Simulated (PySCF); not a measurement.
# PBE/ANO-RCC-VDZ (sfX2C) run of TlBr (SMILES [Br][Tl])

Aim: the vertical ionisation energy of TlBr at PBE/ANO-RCC-VDZ (sfX2C), from 2 runs. Input form: a Python script.

Program for the calculation: PySCF 2.14.0.

### 1 The system as given

The species is TlBr (2 atoms), meant as a singlet with charge 0. SMILES: `[Br][Tl]`. Geometry: the measured bond length.

Bond lengths: Br1–Tl2 2.618 Å.

### 2 A single-point energy at PBE/ANO-RCC-VDZ (sfX2C)

Input file start.xyz:

```xyz
2
BrTl
Br     0.000000     0.000000     0.000000
Tl     0.000000     0.000000     2.618191
```

Input file calc.py:

```python
# TlBr
from pyscf import gto, dft

system = gto.Mole()
system.atom = 'start.xyz'
system.max_memory = 1860
system.basis = 'ano-rcc-vdz'
system.verbose = 4
system.charge = 0
system.build()

mf = dft.RKS(system, xc='pbe')
mf = mf.sfx2c1e()
mf.conv_tol = 1e-10
mf.grids.level = 4
mf.kernel()
if not mf.converged:
    mf = mf.newton().run(mf.mo_coeff, mf.mo_occ)

e_tot = mf.e_tot
print(f'total energy: {e_tot:.8f} hartree')
```

The run is started by

```
$ OMP_NUM_THREADS=1 python calc.py
```

Standard output:

```text
PySCF version 2.14.0

[INPUT] num. atoms = 2
[INPUT] num. electrons = 116
[INPUT] charge = 0
[INPUT] spin (= nelec alpha-beta = 2S) = 0
[INPUT] symmetry False subgroup None
[INPUT] Mole.unit = angstrom
[INPUT] Symbol           X                Y                Z      unit          X                Y                Z       unit  Magmom
[INPUT]  1 Br     0.000000000000   0.000000000000   0.000000000000 AA    0.000000000000   0.000000000000   0.000000000000 Bohr   0.0
[INPUT]  2 Tl     0.000000000000   0.000000000000   2.618191000000 AA    0.000000000000   0.000000000000   4.947663931801 Bohr   0.0

nuclear repulsion = 572.99768922825
number of shells = 7
number of NR pGTOs = 381
number of NR cGTOs = 69
basis = ano-rcc-vdz
ecp = {}

[... 58 lines left out ...]
converged SCF energy = -22859.5255238941
total energy: -22859.52552389 hartree
```

Run time: 39 s. Hardware: 1 thread of Arm Neoverse V1, shared host; peak memory 0.36 GiB.

### 3 The doublet cation

Input file input.py:

```python
from pyscf import gto, dft

molecule = gto.M(
    atom='Br 0.000000 0.000000 0.000000; Tl 0.000000 0.000000 2.618191',
    max_memory=1860,
    verbose=4,
    charge=1,
    basis='ano-rcc-vdz',
    spin=1,
)

myscf = dft.UKS(molecule, xc='pbe')
myscf = myscf.x2c()
myscf.grids.level = 4
myscf.conv_tol = 1e-10
myscf.kernel()
if not myscf.converged:
    myscf = myscf.newton().run(myscf.mo_coeff, myscf.mo_occ)

energy = myscf.e_tot
print('E = %.10f Eh' % energy)
```

The run is started by

```
$ OMP_NUM_THREADS=1 python input.py
```

Standard output:

```text
PySCF version 2.14.0

[INPUT] num. atoms = 2
[INPUT] num. electrons = 115
[INPUT] charge = 1
[INPUT] spin (= nelec alpha-beta = 2S) = 1
[INPUT] symmetry False subgroup None
[INPUT] Mole.unit = angstrom
[INPUT] Symbol           X                Y                Z      unit          X                Y                Z       unit  Magmom
[INPUT]  1 Br     0.000000000000   0.000000000000   0.000000000000 AA    0.000000000000   0.000000000000   0.000000000000 Bohr   0.0
[INPUT]  2 Tl     0.000000000000   0.000000000000   2.618191000000 AA    0.000000000000   0.000000000000   4.947663931801 Bohr   0.0

nuclear repulsion = 572.99768922825
number of shells = 7
number of NR pGTOs = 381
number of NR cGTOs = 69
basis = ano-rcc-vdz
ecp = {}

[... 41 lines left out ...]
WARN: HOMO -0.262041095669475 >= LUMO -0.262041095669346
[... 4 lines left out ...]
WARN: beta  nocc = 57  HOMO -0.409277386968645 >= LUMO -0.409277386869694
[... 1 line left out ...]
WARN: HOMO -0.409277386968645 >= LUMO -0.409277386869694
[... 4 lines left out ...]
WARN: beta  nocc = 57  HOMO -0.460927641468486 >= LUMO -0.460607715762983
[... 1 line left out ...]
WARN: HOMO -0.460927641468486 >= LUMO -0.460607715762983
[... 42 lines left out ...]
converged SCF energy = -22859.1795526995  <S^2> = 0.75145123  2S+1 = 2.0014507
E = -22859.1795526995 Eh
```

Wall time 48 s (1 thread of Arm Neoverse V1, shared host); peak memory 0.37 GiB.

### 4 Results

At PBE/ANO-RCC-VDZ (sfX2C):

```
                                          quantity            value
                        singlet TlBr: total energy  -22859.52552 Eh
                       singlet TlBr: dipole moment           4.66 D
                         singlet TlBr: HOMO energy         -6.22 eV
                         singlet TlBr: LUMO energy         -2.48 eV
                       singlet TlBr: HOMO–LUMO gap          3.74 eV
                      doublet cation: total energy  -22859.17955 Eh
doublet cation: HOMO energy (highest over α and β)        -12.72 eV
 doublet cation: LUMO energy (lowest over α and β)        -12.63 eV
                              doublet cation: ⟨S²⟩            0.751
vertical ionisation energy (to the doublet cation)         9.414 eV
```

**Reading.** The vertical ionisation energy comes to 9.41 eV (217 kcal/mol). The negative HOMO energy of the first species, 6.22 eV, lies 3.20 eV below that difference.
